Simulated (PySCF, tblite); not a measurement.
# C₆H₁₃ClGeO: geometry, infrared bands and NMR shifts

Wanted: the infrared bands and NMR shifts of C₆H₁₃ClGeO (`Cl[C@@H]1COCC[C@@H]([GeH3])C1`), by calculation.

The runs use tblite 0.8.0 and PySCF 2.14.0, with density-fitted response routines of our own; the level of theory stands in each step. All values are computed, except where a source is named. Atoms count from 0, in the outputs and in this text.

### Step 1. The molecule as given

22 atoms, charge 0, multiplicity 1; geometry from: force field or distance geometry start.

Bonds of the start (Å): Cl0–C1 1.80, C1–C2 1.50, C2–O3 1.38, O3–C4 1.39, C4–C5 1.52, C5–C6 1.52, C6–Ge7 1.96, C6–C8 1.50, C8–C1 1.51, C1–H9 1.11, C2–H10 1.10, C2–H11 1.13, C4–H12 1.12, C4–H13 1.09, C5–H14 1.10, C5–H15 1.10, C6–H16 1.11, Ge7–H17 1.54, Ge7–H18 1.54, Ge7–H19 1.56, C8–H20 1.12, C8–H21 1.12.

### Step 2. Optimising the geometry with GFN2-xTB

The job: settings as JSON, then the geometry in Å.

```
{"job": {"kind": "relax", "xc": "GFN2-xTB", "basis": "xTB"}, "charge": 0, "multiplicity": 1}
Cl    -0.968800     1.677400     2.171300
C     -1.209400     1.417700     0.411500
C     -2.126000     0.241300     0.251200
O     -1.822400    -0.563200    -0.832400
C     -0.997400    -1.635700    -0.501600
C      0.414800    -1.187800    -0.852100
C      0.777100    -0.121400     0.172300
Ge     2.713900     0.132300     0.297700
C      0.164800     1.197800    -0.174100
H     -1.669400     2.312400    -0.054400
H     -2.242300    -0.285800     1.205500
H     -3.146400     0.676800     0.026300
H     -1.280000    -2.517300    -1.126000
H     -1.038000    -1.940400     0.545000
H      0.373200    -0.734800    -1.852000
H      1.075700    -2.066700    -0.793500
H      0.406000    -0.492000     1.149600
H      2.997000     0.625900     1.729500
H      3.152900     1.155500    -0.771200
H      3.467800    -1.218800     0.088000
H      0.830800     2.016200     0.192000
H      0.115900     1.329700    -1.283500
```

Run with:

```console
$ OMP_NUM_THREADS=1 python probes_run.py task.json out
```

One launch serves the whole session: the jobs run in the order shown.

What it wrote:

```text
step      E/eV     max force
  0    -816.15577    2.329
  1    -816.33916    1.015
  2    -816.41431    0.783
  3    -816.49503    0.596
  4    -816.53195    0.399
  5    -816.55472    0.327
  6    -816.56836    0.260
  7    -816.58069    0.268
  8    -816.59082    0.296
  9    -816.59915    0.245
 10    -816.60762    0.217
 11    -816.61722    0.241
 12    -816.62640    0.215
 13    -816.63349    0.209
 14    -816.63867    0.215
 15    -816.64281    0.193
 16    -816.64615    0.126
 17    -816.64871    0.099
 18    -816.65070    0.082
 19    -816.65265    0.111
 20    -816.65492    0.128
 21    -816.65743    0.116
 22    -816.65994    0.116
 23    -816.66245    0.115
 24    -816.66510    0.136
 25    -816.66784    0.132
 26    -816.67019    0.107
 27    -816.67190    0.082
 28    -816.67334    0.081
 29    -816.67500    0.097
 30    -816.67706    0.104
 31    -816.67923    0.124
 32    -816.68109    0.098
 33    -816.68256    0.079
 34    -816.68372    0.092
 35    -816.68468    0.083
 36    -816.68543    0.065
 37    -816.68600    0.048
 38    -816.68649    0.055
 39    -816.68703    0.070
 40    -816.68762    0.075
 41    -816.68818    0.054
 42    -816.68854    0.042
 43    -816.68875    0.033
 44    -816.68891    0.033
 45    -816.68914    0.037
 46    -816.68942    0.045
 47    -816.68972    0.034
 48    -816.68996    0.043
 49    -816.69017    0.041
 50    -816.69042    0.038
 51    -816.69075    0.042
 52    -816.69118    0.047
 53    -816.69170    0.060
 54    -816.69231    0.059
 55    -816.69299    0.072
 56    -816.69364    0.059
 57    -816.69418    0.054
 58    -816.69469    0.056
 59    -816.69528    0.061
 60    -816.69596    0.074
 61    -816.69655    0.063
 62    -816.69694    0.037
 63    -816.69721    0.038
 64    -816.69749    0.043
 65    -816.69788    0.052
 66    -816.69830    0.054
 67    -816.69865    0.040
 68    -816.69889    0.030
 69    -816.69906    0.027
 70    -816.69923    0.028
 71    -816.69941    0.036
 72    -816.69959    0.030
 73    -816.69973    0.028
 74    -816.69986    0.031
 75    -816.70001    0.034
 76    -816.70026    0.050
 77    -816.70057    0.049
 78    -816.70087    0.032
 79    -816.70110    0.037
 80    -816.70130    0.044
 81    -816.70154    0.052
 82    -816.70183    0.044
 83    -816.70208    0.032
 84    -816.70226    0.033
 85    -816.70242    0.037
 86    -816.70259    0.038
 87    -816.70272    0.027
 88    -816.70281    0.027
 89    -816.70291    0.025
 90    -816.70303    0.031
 91    -816.70315    0.027
 92    -816.70323    0.020
 93    -816.70328    0.018
 94    -816.70332    0.017
 95    -816.70337    0.018
 96    -816.70341    0.012
 97    -816.70343    0.011
 98    -816.70345    0.010
```

The steps of the relaxation: (not every step is listed)

| step | energy from step 0 (eV) | largest force (eV/Å) |
| --- | --- | --- |
| 0 | 0.0000 | 2.3289 |
| 1 | -0.1834 | 1.0145 |
| 2 | -0.2585 | 0.7829 |
| 3 | -0.3393 | 0.5963 |
| 4 | -0.3762 | 0.3994 |
| 5 | -0.3990 | 0.3270 |
| 6 | -0.4126 | 0.2604 |
| 7 | -0.4249 | 0.2680 |
| 8 | -0.4351 | 0.2958 |
| 16 | -0.4904 | 0.1260 |
| 24 | -0.5093 | 0.1357 |
| 32 | -0.5253 | 0.0976 |
| 40 | -0.5319 | 0.0750 |
| 48 | -0.5342 | 0.0434 |
| 56 | -0.5379 | 0.0591 |
| 64 | -0.5417 | 0.0433 |
| 72 | -0.5438 | 0.0302 |
| 80 | -0.5455 | 0.0436 |
| 88 | -0.5470 | 0.0269 |
| 93 | -0.5475 | 0.0184 |
| 94 | -0.5476 | 0.0175 |
| 95 | -0.5476 | 0.0185 |
| 96 | -0.5476 | 0.0124 |
| 97 | -0.5477 | 0.0109 |
| 98 | -0.5477 | 0.0100 |

Close pairs (by a distance rule), those that changed most:

| bond | before (Å) | after (Å) | change (Å) |
| --- | --- | --- | --- |
| Ge7–H19 | 1.561 | 1.497 | -0.065 |
| Ge7–H18 | 1.543 | 1.497 | -0.047 |
| Ge7–H17 | 1.541 | 1.495 | -0.046 |
| C1–C2 | 1.500 | 1.541 | +0.041 |
| C2–H11 | 1.132 | 1.095 | -0.037 |
| C6–C8 | 1.495 | 1.529 | +0.033 |
| C6–Ge7 | 1.957 | 1.989 | +0.032 |
| C8–H21 | 1.118 | 1.093 | -0.025 |

The next job starts from the end point, and lists it.

### Step 3. Vibrational analysis with GFN2-xTB

The job: settings as JSON, then the geometry in Å.

```
{"job": {"kind": "ir", "xc": "GFN2-xTB", "basis": "xTB"}, "charge": 0, "multiplicity": 1}
Cl    -1.124570     1.774327     2.232562
C     -1.246899     1.427555     0.477624
C     -2.191565     0.222410     0.306216
O     -1.963983    -0.523776    -0.857918
C     -1.054259    -1.592506    -0.708743
C      0.420320    -1.187318    -0.764251
C      0.804710    -0.103622     0.239738
Ge     2.782568     0.105851     0.263416
C      0.149976     1.235155    -0.099891
H     -1.692606     2.323430     0.037410
H     -2.116915    -0.426103     1.189827
H     -3.221524     0.586972     0.241025
H     -1.273512    -2.272675    -1.537217
H     -1.256434    -2.118184     0.236661
H      0.649857    -0.830289    -1.771533
H      1.014777    -2.088199    -0.584954
H      0.491504    -0.409048     1.243067
H      3.215438     1.104322     1.288755
H      3.285116     0.588559    -1.061263
H      3.470015    -1.192553     0.549707
H      0.768191     2.061853     0.265293
H      0.079382     1.333225    -1.186381
```

What it wrote:

```text
mode    cm-1     km/mol
  1      44.7      2.62
  2      66.4      0.35
  3     101.7      0.12
  4     141.2      2.85
  5     183.5      1.48
  6     217.4      2.24
  7     248.5      2.20
  8     278.5      0.94
  9     359.5      1.61
 10     386.4      6.00
 11     439.5     15.73
 12     473.8      2.08
 13     498.3     71.05
 14     511.0     50.73
 15     563.1     12.79
 16     678.1      2.75
 17     730.8     23.97
 18     772.3    450.35
 19     841.4     53.77
 20     856.4     49.72
 21     862.6    117.93
 22     868.2     16.82
 23     914.1      4.27
 24     927.2     10.93
 25     965.4     19.34
 26    1021.0     10.41
 27    1048.4      5.79
 28    1063.2      4.09
 29    1108.3     44.64
 30    1134.2     22.26
 31    1140.8     41.66
 32    1163.8      1.65
 33    1176.2     18.81
 34    1213.1     13.96
 35    1240.9      3.91
 36    1247.5      1.77
 37    1256.6      8.37
 38    1289.7      7.41
 39    1301.7      2.30
 40    1343.2      0.28
 41    1346.5      4.51
 42    1351.6      9.65
 43    1361.4      3.30
 44    1454.1      2.32
 45    1456.5      1.04
 46    1466.7      4.16
 47    1474.0      2.30
 48    1976.5    149.84
 49    2067.6    436.06
 50    2074.9    452.26
 51    2864.2     48.37
 52    2889.4     24.19
 53    2922.1     33.05
 54    2931.8     30.88
 55    2939.6      6.90
 56    2944.3     43.32
 57    2952.8     25.73
 58    2953.7     39.33
 59    2962.6     13.39
 60    2966.0     62.45
```

The strongest bands and the atoms that carry them (share of the mass-weighted mode):

| cm⁻¹ | km/mol | atoms |
| --- | --- | --- |
| 498 | 71.0 | H19 38 %, H17 38 % |
| 772 | 450.4 | H19 33 %, H17 32 %, H18 28 % |
| 841 | 53.8 | H19 21 %, H17 18 %, C8 12 % |
| 863 | 117.9 | H18 51 %, H17 26 %, H19 19 % |
| 1976 | 149.8 | H19 38 %, H18 33 %, H17 29 % |
| 2068 | 436.1 | H18 54 %, H19 44 % |
| 2075 | 452.3 | H17 70 %, H19 17 %, H18 12 % |
| 2966 | 62.5 | H14 47 %, H21 38 % |

### Step 4. Shielding tensors: PBE0/pcSseg-1

Same as in step 3 but for these lines:

```diff
@@ -1,2 +1,2 @@
-{"job": {"kind": "ir", "xc": "GFN2-xTB", "basis": "xTB"}, "charge": 0, "multiplicity": 1}
+{"job": {"kind": "nmr", "xc": "PBE0", "basis": "pcSseg-1"}, "charge": 0, "multiplicity": 1}
 Cl    -1.124570     1.774327     2.232562
```

Method: GIAO PBE0/pcSseg-1 NMR shielding, non-relativistic, gas phase.

What it wrote:

```text
coarse grid: 82128 points
cycle   1  E = -2847.7117262920  dE =  4.058e-01  |g| = 1.004e+00  |ddm| = 4.271e+00
cycle   2  E = -2847.6370758082  dE =  7.465e-02  |g| = 1.150e+00  |ddm| = 1.518e+00
cycle   3  E = -2847.8091735335  dE = -1.721e-01  |g| = 1.838e-01  |ddm| = 1.088e+00
cycle   4  E = -2847.8148034599  dE = -5.630e-03  |g| = 6.290e-02  |ddm| = 1.948e-01
cycle   5  E = -2847.8152924488  dE = -4.890e-04  |g| = 9.774e-03  |ddm| = 5.320e-02
cycle   6  E = -2847.8153083307  dE = -1.588e-05  |g| = 3.271e-03  |ddm| = 1.182e-02
cycle   7  E = -2847.8153106439  dE = -2.313e-06  |g| = 8.984e-04  |ddm| = 3.921e-03
final grid: 173080 points
cycle   8  E = -2847.8153137597  dE = -1.456e-09  |g| = 1.197e-03  |ddm| = 3.971e-03
cycle   9  E = -2847.8153133919  dE =  3.678e-07  |g| = 1.715e-03  |ddm| = 2.855e-03
cycle  10  E = -2847.8153141139  dE = -7.220e-07  |g| = 1.013e-04  |ddm| = 1.696e-03
cycle  11  E = -2847.8153141156  dE = -1.692e-09  |g| = 2.304e-05  |ddm| = 1.075e-04
cycle  12  E = -2847.8153141157  dE = -6.003e-11  |g| = 5.246e-06  |ddm| = 2.063e-05
converged SCF energy = -2847.8153141157

GIAO shielding tensors (ppm)
atom      isotropic    diamagn.    paramagn.     s11        s22        s33       span
  0 Cl     797.909    1147.208    -349.299    570.936    755.404   1067.388    496.453
  1 C      121.379     248.014    -126.634     93.679    124.664    145.795     52.116
  2 C      104.336     243.058    -138.722     64.120     90.789    158.098     93.978
  3 O      272.829     395.368    -122.540    240.520    285.536    292.430     51.911
  4 C      104.580     242.064    -137.484     76.015     87.466    150.258     74.243
  5 C      145.757     248.549    -102.792    136.189    142.031    159.051     22.862
  6 C      166.519     248.378     -81.859    156.814    167.196    175.549     18.735
  7 Ge    1537.831    2754.740   -1216.910   1425.427   1489.911   1698.154    272.727
  8 C      142.964     246.407    -103.443    133.755    136.314    158.824     25.069
  9 H       27.392      30.280      -2.888     22.845     26.271     33.060     10.215
 10 H       28.364      29.234      -0.869     23.612     30.529     30.951      7.339
 11 H       26.979      28.008      -1.029     21.660     27.675     31.601      9.941
 12 H       27.208      27.771      -0.563     21.914     26.881     32.829     10.916
 13 H       28.402      29.204      -0.802     23.088     28.479     33.638     10.549
 14 H       30.042      31.710      -1.668     25.148     29.967     35.010      9.862
 15 H       30.120      31.457      -1.337     24.002     30.395     35.965     11.963
 16 H       29.923      31.660      -1.737     26.223     29.690     33.856      7.633
 17 H       28.161      29.008      -0.848     20.872     23.780     39.830     18.957
 18 H       28.297      29.155      -0.858     21.745     23.828     39.317     17.572
 19 H       28.224      28.962      -0.738     21.201     23.112     40.359     19.158
 20 H       29.617      31.709      -2.092     23.154     31.773     33.924     10.770
 21 H       29.533      31.697      -2.164     26.241     28.726     33.633      7.392
```

Run time: 1.7 min. Hardware: 1 thread of Arm Neoverse V1, shared host; peak memory 1.2 GiB.

The references, computed at this level on geometries of the same kind, shield at (ppm): 1H TMS 31.72, 13C TMS 186.9, 17O H2O 336.1, 73Ge GeMe4 1331, 35Cl HCl 950. Their shielding less the atom's gives the shift. The references are single molecules in the gas phase, so shifts against H2O, NH3, PH3, H3PO4 or CFCl3 are not on the usual liquid scales and can be off by tens of ppm. Atoms listed in one row are averaged.

| atoms | environment | σ (ppm) | δ (ppm) |
| --- | --- | --- | --- |
| C2 | sp3 CH2 bonded to O | 104.3 | 82.6 |
| C4 | sp3 CH2 bonded to O | 104.6 | 82.3 |
| C1 | sp3 CH bonded to Cl | 121.4 | 65.5 |
| C8 | sp3 CH2 in a ring | 143.0 | 44.0 |
| C5 | sp3 CH2 in a ring | 145.8 | 41.2 |
| C6 | sp3 CH bonded to Ge | 166.5 | 20.4 |
| H11 | hydrogen on an sp3 CH2 bonded to O | 26.98 | 4.74 |
| H12 | hydrogen on an sp3 CH2 bonded to O | 27.21 | 4.51 |
| H9 | hydrogen on an sp3 CH bonded to Cl | 27.39 | 4.32 |
| H17, H18, H19 | hydrogen on a germanium bonded to C | 28.23 | 3.49 |
| H10 | hydrogen on an sp3 CH2 bonded to O | 28.36 | 3.35 |
| H13 | hydrogen on an sp3 CH2 bonded to O | 28.40 | 3.32 |
| H21 | hydrogen on an sp3 CH2 in a ring | 29.53 | 2.18 |
| H20 | hydrogen on an sp3 CH2 in a ring | 29.62 | 2.10 |
| H16 | hydrogen on an sp3 CH bonded to Ge | 29.92 | 1.79 |
| H14 | hydrogen on an sp3 CH2 in a ring | 30.04 | 1.68 |
| H15 | hydrogen on an sp3 CH2 in a ring | 30.12 | 1.60 |
| Cl0 | chlorine bonded to C | 798 | 152 |
| O3 | ether oxygen | 272.8 | 63.3 |
| Ge7 | germanium bonded to C, 3 H | 1538 | -207 |

Charges from the same density, by scheme (e):

| atoms | Mulliken | IAO | Hirshfeld | ESP fit |
| --- | --- | --- | --- | --- |
| Cl0 | -0.13 | -0.13 | -0.06 | -0.17 |
| C1 | -0.28 | -0.10 | 0.01 | -0.15 |
| C2 | 0.15 | -0.06 | -0.01 | 0.05 |
| O3 | -0.52 | -0.40 | -0.14 | -0.32 |
| C4 | 0.10 | -0.05 | 0.01 | 0.01 |
| C5 | -0.19 | -0.27 | -0.08 | -0.02 |
| C6 | -0.61 | -0.33 | -0.10 | -0.08 |
| Ge7 | 0.28 | 0.46 | 0.30 | 0.08 |
| C8 | -0.08 | -0.26 | -0.08 | -0.24 |

Mayer bond orders: Cl0–C1 0.99, C1–C2 0.94, C2–O3 0.95, O3–C4 0.93, C4–C5 1.03, C5–C6 0.99, C6–Ge7 0.91, C6–C8 0.95, C8–C1 1.01.

Ring of atoms C1, C2, O3, C4, C5, C6, C8: NICS(0) -2.0, NICS(1) -2.0, NICS(1)zz 3.9 ppm (means of both faces).

The fields below are evaluated on a grid from the run's orbitals.

Frontier orbitals at PBE0/pcSseg-1, with the share of their density that lies nearest to each atom:

| orbital | energy (eV) | lies on |
| --- | --- | --- |
| HOMO | -7.50 | O3 43 %; C5 8 %; Cl0 7 % |
| LUMO | 0.66 | Cl0 22 %; C1 17 %; H9, H20 about 8 % each |

ELF in a plane through or near 7 of the atoms.

Ten even steps from ' ' (0.00) to '@' (1.00):
```
                                                        
                                                        
                                ..                      
                            ..::::::..                  
            ....              ::::..                    
        ..**%%##::    ##%%::  ..::::..                  
        ::%%@@@@**    ##@@##::====++==..                
        ..**##**==::  ::++++####==::**..::##%%::        
        ..--..--::::++++%%%%++****@@%%**@@@@@@%%        
        ..::::##**::%%++::##--  ::++::::@@@@@@%%        
        ..--..--::--%%++--**..  ..++**==++##%%--        
        ::++++--::::::**@@##==::--**##**::              
        ::====::    --**::::@@==::##**##++..            
          ....    --@@@@@@**##..--==......              
                  ++@@@@%%::::%%@@%%--                  
                  ..++##--  ::%%@@@@++                  
                              ##@@%%--                  
                                ..                      
                                                        
                                                        
```
The map spans 12.2 Å across and 10.7 Å up, centred on the molecule. Atoms in the plane (x, y in Å): C1 (1.3, 1.5), C2 (2.2, 0.2), C4 (1.0, -1.8), C5 (-0.5, -1.4), C6 (-0.8, 0.0), Ge7 (-2.8, 0.3), H11 (3.2, 0.5).

log10 of the density (e/Å³) in the same plane.

Ten even steps from ' ' (-4.0) to '@' (1.7):
```
                                                        
                              ........                  
                        ....::------::::..              
          ............::::----======----::..            
        ..::::::::::::------====++====----..            
    ....::--====------==++++++++**++++==--::..          
    ..::--==++++++====++********##****++==--::..        
  ..::--==++****++++++++******##@@##**++++++==--..      
  ..::--==++**%%##******####******########**++--::      
  ..::--==**##@@@@##**######**++****%%####**++==::      
  ..::--==++**####****######++++++**####**++==--::      
  ..::--==++++++++++++**####******####**++==--::..      
    ..::--==========++**##%%##########**++==::          
    ....::--------==**##########%%**++++==--..          
        ....::::--==++****++++**##**++==::..            
              ..::----========++++++==--::              
                ....::::::::--======--::..              
                      ......::::::::::..                
                                                        
                                                        
```
The map spans 12.2 Å across and 10.7 Å up, centred on the molecule. Atoms in the plane (x, y in Å): C1 (1.3, 1.5), C2 (2.2, 0.2), C4 (1.0, -1.8), C5 (-0.5, -1.4), C6 (-0.8, 0.0), Ge7 (-2.8, 0.3), H11 (3.2, 0.5).

On the surface of density 0.002 e/bohr³ the electrostatic potential runs from -1.20 V near O3 to 0.87 V near H9.

### Step 5. Outcome

| quantity | value |
| --- | --- |
| strongest single infrared mode (GFN2-xTB) | 2075 cm⁻¹, 452 km/mol |
| zero-point energy (GFN2-xTB) | 108.7 kcal/mol |
| 13C shifts against TMS (PBE0/pcSseg-1) | 82.6, 82.3, 65.5, 44.0, 41.2, 20.4 ppm |
| 1H shifts against TMS (PBE0/pcSseg-1, means over atoms taken as alike) | 4.74, 4.51, 4.32, 3.49, 3.35, 3.32, 2.18, 2.10, 1.79, 1.68, 1.60 ppm |
| 35Cl shifts against HCl (PBE0/pcSseg-1) | 152 ppm |
| 17O shifts against H2O (PBE0/pcSseg-1) | 63.3 ppm |
| 73Ge shifts against GeMe4 (PBE0/pcSseg-1) | -207 ppm |
| surface potential, least and greatest | -1.20 V and 0.87 V |

In words: The optimisation took 98 steps and gained 0.548 eV; among the close pairs (by a distance rule), Ge7–H19 changed most, from 1.561 to 1.497 Å. No mode is imaginary among the 60: a minimum at this level. The strongest single mode, at 2075 cm⁻¹, moves mainly H17. Unscaled tight-binding wavenumbers are off by several per cent, some by more. Its intensities can rank the bands wrongly. At PBE0/pcSseg-1: Shielding is most anisotropic at Cl0 (span 496 ppm, paramagnetic term -349 ppm). Spin-orbit coupling is left out, which matters for shieldings and couplings at and beside the heavy atoms.
